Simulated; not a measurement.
# Rb3N: which structure is lowest, part 2 of 4

2 trial structures of Rb3N are relaxed, then compared.

DFT PBE, scalar-relativistic, plane waves, PAW. Earlier steps stand in the parts before.

## 5. Changed: dispersion d3bj


File input.yaml:

```yaml
crystal:
  lattice:
    - [5.7691222159, 0.0, 0.0]
    - [-2.884561108, 4.9962063965, 0.0]
    - [0.0, 0.0, 5.7802742716]
  atoms:
    - { symbol: Rb, position: [0.0, 0.0, 0.5] }
    - { symbol: Rb, position: [0.3333333333, 0.6666666667, 0.0] }
    - { symbol: Rb, position: [0.6666666667, 0.3333333333, 0.0] }
    - { symbol: "N", position: [0.0, 0.0, 0.0], spin: 0.71 }
basis:
  ecutwfc: 420
kpoints:
  mp_grid: { grid: [12, 12, 8] }
hamiltonian:
  xc: pbe
  dispersion: d3bj
scf:
  occupations: { method: gaussian, width: 0.1 }
output:
  forces: true
  eigenvalues: true
  stress: true
magnetization:
  spin_polarized: true
```

Launch:

```
$ dft run input.yaml --threads 1 --pin off --max-ram 2560MiB --backend cpu --events-out ev --progress --plain --runs-dir out
```

The log of the run, shortened:

```text
Warning: RAYON_NUM_THREADS=1 ignored (pool sized by the plan → 1); use --threads N
[...]
Pseudopotentials: kind: paw
Pseudopotential: Rb, paw, valence charge 9, recommended cutoff 420 eV (normal), Rb.paw
Pseudopotential: N, paw, valence charge 5, recommended cutoff 420 eV (normal), N.paw
Functional definition: PBE
[...]
Crystal: 4 atoms, lattice volume = 166.609 Å³
[...]
--- Stress (GPa, compression-positive) ---
       -0.529330       0.000000       0.000000
        0.000000      -0.529330       0.000000
        0.000000       0.000000      -0.550556
  P = ⅓ Tr σ = -0.5364 GPa (-5.364 kbar)
--- Band table (eV; the first three rows and the last of 190) ---
  k-point 0 ↑: bands = ["-24.2187", "-23.9481", "-23.3678", "-8.6729", "-8.6729", "-8.4590", "-8.0986", "-7.7488", "-7.7488", "-7.5502", "-7.5502", "-7.3353", "-7.3288", "3.1095", "3.5350", "3.6350", "3.6350", "7.4898", "7.5336", "7.5336", "7.8892"]
[...]
```

It took 22 s on 1 thread of Intel Xeon 6975P-C (Granite Rapids), shared host; peak memory 0.78 GiB.

| run | ending | energy change | pressure (GPa) | gap (eV) | abs. moment (μB) | force (eV/Å) | cycles | time |
| --- | --- | --- | --- | --- | --- | --- | --- | --- |
| step 4 | converged | 0 | 0.0 | 0.00 | 0.98 | 0.00 | - | 45 s |
| variant | converged | -154.3 meV/atom (offset of the dispersion model) | -0.5 | 0.00 | 0.98 | 0.00 | 13 | 22 s |

Changing the dispersion term moves the energy by -154.3 meV/atom, and the pressure goes from 0.0 to -0.5 GPa. The dispersion term adds attraction between atoms and pulls the pressure down.

## 6. Candidate B: Na3As type (P6_3/mmc, No. 194)

Symmetry: P6_3/mmc, No. 194, hexagonal system. Conventional cell: a = 5.839 Å, b = 5.839 Å, c = 10.202 Å, α = 90.00°, β = 90.00°, γ = 120.00°. Rb (site symmetry -6m2) is surrounded by 3 N at 3.37 Å and 6 Rb at 3.78 Å. Rb (site symmetry 3m) has 4 N at 3.40 to 3.78 Å and 7 Rb at 3.40 to 3.78 Å as nearest neighbours. Around N (site symmetry -6m2) lie 11 Rb at 3.37 to 3.78 Å.

```
CELL_PARAMETERS angstrom
5.83947 0.00000 0.00000
-2.91973 5.05713 0.00000
0.00000 0.00000 10.20169
ATOMIC_POSITIONS crystal
Rb 0.00000 0.00000 0.25000
Rb 0.00000 0.00000 0.75000
Rb 0.33333 0.66667 0.58330
Rb 0.66667 0.33333 0.08330
Rb 0.33333 0.66667 0.91670
Rb 0.66667 0.33333 0.41670
N 0.33333 0.66667 0.25000
N 0.66667 0.33333 0.75000
```

## 7. Probe: one point at the start (candidate B)

File input.yaml:

```yaml
crystal:
  lattice:
    - [5.8394653535, 0.0, 0.0]
    - [-2.9197326767, 5.0571253407, 0.0]
    - [0.0, 0.0, 10.2016901613]
  atoms:
    - { symbol: Rb, position: [0.0, 0.0, 0.25] }
    - { symbol: Rb, position: [0.0, 0.0, 0.75] }
    - { symbol: Rb, position: [0.3333333333, 0.6666666667, 0.5833] }
    - { symbol: Rb, position: [0.6666666667, 0.3333333333, 0.0833] }
    - { symbol: Rb, position: [0.3333333333, 0.6666666667, 0.9167] }
    - { symbol: Rb, position: [0.6666666667, 0.3333333333, 0.4167] }
    - { symbol: "N", position: [0.3333333333, 0.6666666667, 0.25] }
    - { symbol: "N", position: [0.6666666667, 0.3333333333, 0.75] }
basis:
  ecutwfc: 420
kpoints:
  mp_grid: { grid: [6, 6, 2] }
hamiltonian:
  xc: pbe
scf:
  occupations: { method: gaussian, width: 0.1 }
  lower_state_search: "off"
output:
  forces: true
  stress: true
  eigenvalues: true
```

Launch:

```
$ dft run input.yaml --threads 1 --pin off --max-ram 2560MiB --backend cpu --events-out ev --progress --plain --runs-dir out
```

The log of the run, shortened:

```text
[...]
SCF converged after 6 iterations
Free energy (F): -20365.997498 eV
[...]
E sigma→0 (E₀):  -20365.986562 eV
Entropy (-TS):   -0.021873 eV (-2.734 meV/atom)
Fermi energy:    4.871887 eV
[...]
--- Forces (eV/Å), atoms counted from 1 ---
  atom   1  Rb     0.00000000     0.00000000     0.00000000
  atom   2  Rb    -0.00000000    -0.00000000    -0.00000000
  atom   3  Rb     0.00000000     0.00000000    -0.43067535
[...]
  atom   5  Rb     0.00000000     0.00000000     0.43067535
  atom   6  Rb    -0.00000000     0.00000000     0.43067535
  atom   7  N     -0.00000000    -0.00000000    -0.00000000
  atom   8  N      0.00000000     0.00000000     0.00000000
[...]
--- Stress (GPa, compression-positive) ---
       -1.238344       0.000000       0.000000
        0.000000      -1.238344      -0.000000
        0.000000      -0.000000      -0.684516
  P = ⅓ Tr σ = -1.0537 GPa (-10.537 kbar)
--- Band table (eV; the first three rows and the last of 14) ---
[...]
```

Run time: 4.5 s. Hardware: 1 thread of Intel Xeon 6975P-C (Granite Rapids), shared host; peak memory 0.55 GiB.

From the probe: pressure -1.1 GPa, largest force 0.43 eV/Å, gap on this mesh none (metal). With stress or forces this large, a rough relaxation on a coarse mesh goes ahead of the careful one.

(Continued in part 3 of 4.)
